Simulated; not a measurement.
# CaGa17N18: the cost of one run

Computed with an electronic-structure code (DFT PBE, scalar-relativistic, plane waves, PAW, unless a step's input says otherwise).

6 further runs of the same task are left out: 6 set aside as unsound or not needed.

## Step 1: The system as given

The structure is hexagonal, space group P6_3mc (No. 186). Conventional cell: a = 3.218 Å, b = 3.218 Å, c = 5.243 Å, α = 90.00°, β = 90.00°, γ = 120.00°. Ga (site symmetry 3m) has 4 N at 1.97 to 1.98 Å as nearest neighbours. Around N (site symmetry 3m) lie 4 Ga at 1.97 to 1.98 Å.

Coordinates:

```cif
data_structure
_symmetry_space_group_name_H-M 'P 1'
_symmetry_Int_Tables_number 1
_cell_length_a 3.2184
_cell_length_b 3.2184
_cell_length_c 5.2432
_cell_angle_alpha 90.000
_cell_angle_beta 90.000
_cell_angle_gamma 120.000
_cell_volume 47.03
loop_
_atom_site_label
_atom_site_type_symbol
_atom_site_fract_x
_atom_site_fract_y
_atom_site_fract_z
_atom_site_occupancy
Ga1 Ga 0.66667 0.33333 0.49913 1
Ga2 Ga 0.33333 0.66667 0.99913 1
N1 N 0.66667 0.33333 0.87587 1
N2 N 0.33333 0.66667 0.37587 1
```

It goes back to an entry of the Materials Project.

This cell was relaxed beforehand with the same method: volume 11.76 Å³/atom, gap on the mesh 1.71 eV.

The host's static dielectric tensor, from an earlier linear-response run, has a mean of 10.02.

The perfect supercell (rows -1 1 1; -1 -2 1; 2 1 1 in vectors of this cell) was computed beforehand with the same settings: E(σ→0) = -75022.5201 eV for 36 atoms, gap 3.09 eV on its own mesh.

## Step 2: Making the defect

The atom at (0.389, 0.722, 0.389) of the supercell is replaced. A small random displacement (spread 0.06 Å) lets the symmetry of the site break.

## Step 3: Relaxing the defect, charge 0

File input.yaml:

```yaml
crystal:
  lattice:
    - [-4.7276984523, 2.7295379741, 5.138482438]
    - [0.0, -5.4590759482, 5.138482438]
    - [4.7276984523, 2.7295379741, 5.138482438]
  atoms:
    - { symbol: Ca, position: [0.3824730849, 0.7361166617, 0.3963820445], spin: 0.2 }
    - { symbol: Ga, position: [0.7219881001, 0.3886547668, 0.3886547668] }
    - { symbol: Ga, position: [0.0553214335, 0.7219881001, 0.7219881001] }
    - { symbol: Ga, position: [0.0553214335, 0.0553214335, 0.3886547668] }
    - { symbol: Ga, position: [0.3886547668, 0.3886547668, 0.7219881001] }
    - { symbol: Ga, position: [0.7219881001, 0.7219881001, 0.0553214335] }
    - { symbol: Ga, position: [0.7219881001, 0.0553214335, 0.7219881001] }
    - { symbol: Ga, position: [0.0553214335, 0.3886547668, 0.0553214335] }
    - { symbol: Ga, position: [0.3886547668, 0.0553214335, 0.0553214335] }
    - { symbol: Ga, position: [0.7775436557, 0.7775436557, 0.4442103224] }
    - { symbol: Ga, position: [0.110876989, 0.4442103224, 0.4442103224] }
    - { symbol: Ga, position: [0.4442103224, 0.7775436557, 0.7775436557] }
    - { symbol: Ga, position: [0.4442103224, 0.110876989, 0.4442103224] }
    - { symbol: Ga, position: [0.7775436557, 0.4442103224, 0.7775436557] }
    - { symbol: Ga, position: [0.110876989, 0.7775436557, 0.110876989] }
    - { symbol: Ga, position: [0.110876989, 0.110876989, 0.7775436557] }
    - { symbol: Ga, position: [0.4442103224, 0.4442103224, 0.110876989] }
    - { symbol: Ga, position: [0.7775436557, 0.110876989, 0.110876989] }
    - { symbol: "N", position: [0.4955483432, 0.8536756377, 0.5319950763], spin: 0.2 }
    - { symbol: "N", position: [0.8474563443, 0.514123011, 0.514123011] }
    - { symbol: "N", position: [0.1807896776, 0.8474563443, 0.8474563443] }
    - { symbol: "N", position: [0.1807896776, 0.1807896776, 0.514123011] }
    - { symbol: "N", position: [0.514123011, 0.514123011, 0.8474563443] }
    - { symbol: "N", position: [0.8474563443, 0.8474563443, 0.1807896776] }
    - { symbol: "N", position: [0.8474563443, 0.1807896776, 0.8474563443] }
    - { symbol: "N", position: [0.1807896776, 0.514123011, 0.1807896776] }
    - { symbol: "N", position: [0.514123011, 0.1807896776, 0.1807896776] }
    - { symbol: "N", position: [0.5660646286, 0.5674185698, 0.2327963639], spin: 0.2 }
    - { symbol: "N", position: [0.9030118999, 0.2363452332, 0.2363452332] }
    - { symbol: "N", position: [0.2439231812, 0.5581866607, 0.5556721984], spin: 0.2 }
    - { symbol: "N", position: [0.2317909976, 0.9089484988, 0.2377937387], spin: 0.2 }
    - { symbol: "N", position: [0.5696785665, 0.2363452332, 0.5696785665] }
    - { symbol: "N", position: [0.9030118999, 0.5696785665, 0.9030118999] }
    - { symbol: "N", position: [0.9030118999, 0.9030118999, 0.5696785665] }
    - { symbol: "N", position: [0.2363452332, 0.2363452332, 0.9030118999] }
    - { symbol: "N", position: [0.5696785665, 0.9030118999, 0.9030118999] }
  host:
    lattice:
      - [3.1517989682, 0.0, 0.0]
      - [-1.5758994841, 2.7295379741, 0.0]
      - [0.0, 0.0, 5.138482438]
    atoms:
      - { symbol: Ga, position: [0.6666666667, 0.3333333333, 0.4992976337] }
      - { symbol: Ga, position: [0.3333333333, 0.6666666667, 0.9992976337] }
      - { symbol: "N", position: [0.6666666667, 0.3333333333, 0.8757023663] }
      - { symbol: "N", position: [0.3333333333, 0.6666666667, 0.3757023663] }
basis:
  ecutwfc: 420
  xc_grid: 2
kpoints:
  mp_grid: { grid: [2, 2, 2], shift: [0.5, 0.5, 0.5] }
hamiltonian:
  xc: lda
scf:
  occupations: { method: gaussian, width: 0.01 }
output:
  forces: true
  stress: false
  eigenvalues: true
  populations: true
  charged_corrections:
    defect_position: [0.38865477, 0.7219881, 0.38865477]
    epsilon: [[9.6936, 0.0, 0.0], [0.0, 9.6936, 0.0], [0.0, 0.0, 10.6817]]
  write_density: true
  write_potential: true
  elf: true
  volumetric_format: npy
magnetization:
  spin_polarized: true
relax:
  adjacent_minimum: "off"
  f_tol: 0.025
  max_steps: 45
```

Started as:

```bash
dft run input.yaml --threads 4 --pin off --max-ram 8192MiB --backend cpu --events-out ev --progress --plain --runs-dir out
```

What time and memory should one allow on 4 threads of Intel Xeon at 2.70GHz, shared host?

About 5.1 min, with a peak of 1.9 GiB.
